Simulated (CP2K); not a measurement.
# ZrNH2F3 (SMILES [NH2][Zr]([F])([F])[F]), step by step

Aim: a geometry optimisation (PM6), then molecular dynamics (PM6) of ZrNH2F3. 

Program for the calculation: CP2K 2026.2.

5 further runs of the same task are left out: 1 that didn't finish, 4 set aside as unsound or not needed.

### Step 1. The system as given

ZrNH2F3: 7 atoms, total charge 0, spin state singlet. As SMILES, `[NH2][Zr]([F])([F])[F]`. The shape comes from GFN2-xTB, which is rough for such elements, and wasn't checked as a minimum. The run starts from this shape.

Bond lengths: Zr1–N2 1.997 Å, Zr1–F5 1.862 Å, Zr1–F6 1.862 Å, Zr1–F7 1.862 Å, N2–H3 1.024 Å, N2–H4 1.026 Å. Angles: N2–Zr1–F5 108.0°, N2–Zr1–F6 108.3°, N2–Zr1–F7 109.7°, F5–Zr1–F6 112.1°, F5–Zr1–F7 109.7°, F6–Zr1–F7 109.0°, Zr1–N2–H3 126.4°, Zr1–N2–H4 125.5°, H3–N2–H4 108.1°.

### Step 2. A geometry optimisation at PM6 (run 1)

job.inp

```
&FORCE_EVAL
 METHOD QUICKSTEP
 &DFT
  &QS
   METHOD PM6
   EPS_DEFAULT 1.0E-10
   &SE
    &COULOMB
     CUTOFF [angstrom] 50
     RC_RANGE [angstrom] 0
    &END
    &EXCHANGE
     CUTOFF [angstrom] 50
     RC_RANGE [angstrom] 0
    &END
   &END
  &END
  # cluster boundary conditions
  &POISSON
   PERIODIC NONE
   POISSON_SOLVER ANALYTIC
  &END
  # SCF settings
  &SCF
   SCF_GUESS ATOMIC
   EPS_SCF 1.0E-06
   MAX_SCF 150
   ADDED_MOS 4
   &DIAGONALIZATION
    ALGORITHM STANDARD
   &END
   &MIXING
    METHOD DIRECT_P_MIXING
    ALPHA 0.4
   &END
   &SMEAR ON
    METHOD FERMI_DIRAC
    ELECTRONIC_TEMPERATURE [K] 300
   &END
  &END
  # extra output
  &PRINT
   &MOMENTS
    PERIODIC F
    REFERENCE COM
    MAX_MOMENT 1
   &END
   &MULLIKEN OFF
   &END
   &HIRSHFELD OFF
   &END
  &END
 &END
 &SUBSYS
  &CELL
   ABC 12.7 13 13.2
   PERIODIC NONE
  &END
  &COORD
   Zr     0.003730     0.003450    -0.772250
   N      0.012920     0.019130     1.224440
   H      0.761480    -0.328410     1.831460
   H     -0.761710     0.329750     1.820910
   F      1.771350    -0.018330    -1.355960
   F     -0.910460     1.512850    -1.365560
   F     -0.877310    -1.518430    -1.383050
  &END
  &TOPOLOGY
   &CENTER_COORDINATES
   &END
  &END
 &END
&END

&MOTION
 &GEO_OPT
  OPTIMIZER LBFGS
  MAX_ITER 100
  MAX_FORCE 4.5E-04
  RMS_FORCE 3.0E-04
 &END
 &PRINT
  &TRAJECTORY
   &EACH
    GEO_OPT 1
   &END
  &END
  &FORCES ON
   &EACH
    GEO_OPT 1
   &END
  &END
  &RESTART OFF
  &END
  &RESTART_HISTORY OFF
  &END
 &END
&END

&GLOBAL
 PROJECT job
 RUN_TYPE GEO_OPT
 PRINT_LEVEL LOW
&END
```

The run is started by

```
$ OMP_NUM_THREADS=1 cp2k.psmp -i job.inp > job.out 2>&1
```

The program printed, shortened:

```text
CP2K| version string:                                       CP2K version 2026.2
[...]
 GLOBAL| Method name                                                        CP2K
[...]
 GLOBAL| Run type                                                        GEO_OPT
[...]
                             - Atoms:                                          7
[...]
                             - Spherical basis functions:                     27
[...]
 Number of electrons:                                                         32
[...]
     1 P_Mix/Diag. 0.40E+00    0.0     1.84919114       -56.7391027177 -5.67E+01
[...]
  *** SCF run converged in    15 steps ***
[...]
 ENERGY| Total FORCE_EVAL ( QS ) energy [hartree]            -61.938444173349914
[...]
 OPT| Step number                                                              1
[...]
 OPT| Total energy [hartree]                                      -61.9522079169
[...]
 OPT| Step number                                                             10
[...]
 OPT| Total energy [hartree]                                      -61.9569135181
[...]
 OPT| Step number                                                             11
[...]
 OPT| Total energy [hartree]                                      -61.9569144035
[...]
 ***                    GEOMETRY OPTIMIZATION COMPLETED                      ***
[...]
     7 DIIS/Diag.  0.55E-06    0.0     0.00000091       -61.9569144035 -6.27E-08
  *** SCF run converged in     7 steps ***
  Core-core repulsion energy [eV]:                           1918.20742593344016
  Core Hamiltonian energy [eV]:                             -2889.28458267671567
  Two-electron integral energy [eV]:                        -1429.71244731496245
  Electronic energy [eV]:                                   -3604.14080633419735
  Electronic entropic energy:                                  -0.00000000000000
  Fermi energy:                                                -0.00611515418193
  Total energy [eV]:                                        -1685.93338040075696
  Atomic reference energy [eV]:                              1672.66835691102892
  Heat of formation [kcal/mol]:                              -305.89873291243282
[...]
 SE_DIPOLE| Moment [Debye]         -0.20847919      -0.21812443      -2.89081693
 SE_DIPOLE| Derivative [a.u.]       0.00000000       0.00000000       0.00000000
 ENERGY| Total FORCE_EVAL ( QS ) energy [hartree]            -61.956914403474890
[...]
```

Run time: 0.72 s. Hardware: 1 thread of Arm Neoverse N1, shared host; peak memory 0.14 GiB.

Steps, from the record of the run:

| step | energy from the first frame kept (eV) | largest force (eV/Å) |
| --- | --- | --- |
| 1 | 0.0000 | 1.3180 |
| 2 | -0.0849 | 0.6576 |
| 3 | -0.1055 | 0.3035 |
| 4 | -0.1152 | 0.1481 |
| 5 | -0.1199 | 0.2166 |
| 6 | -0.1234 | 0.1809 |
| 7 | -0.1261 | 0.1182 |
| 8 | -0.1272 | 0.1427 |
| 9 | -0.1279 | 0.0605 |
| 10 | -0.1280 | 0.0201 |
| 11 | -0.1281 | 0.0163 |
| 12 | -0.1281 | 0.0163 |

After the run. Bond lengths: Zr1–N2 2.118 Å, Zr1–F5 1.952 Å, Zr1–F6 1.954 Å, Zr1–F7 1.960 Å, N2–H3 1.007 Å, N2–H4 1.008 Å. Angles: N2–Zr1–F5 109.2°, N2–Zr1–F6 109.4°, N2–Zr1–F7 110.9°, F5–Zr1–F6 112.6°, F5–Zr1–F7 108.0°, F6–Zr1–F7 106.6°, Zr1–N2–H3 126.6°, Zr1–N2–H4 126.3°, H3–N2–H4 107.1°.

[end of part 1 of 2]
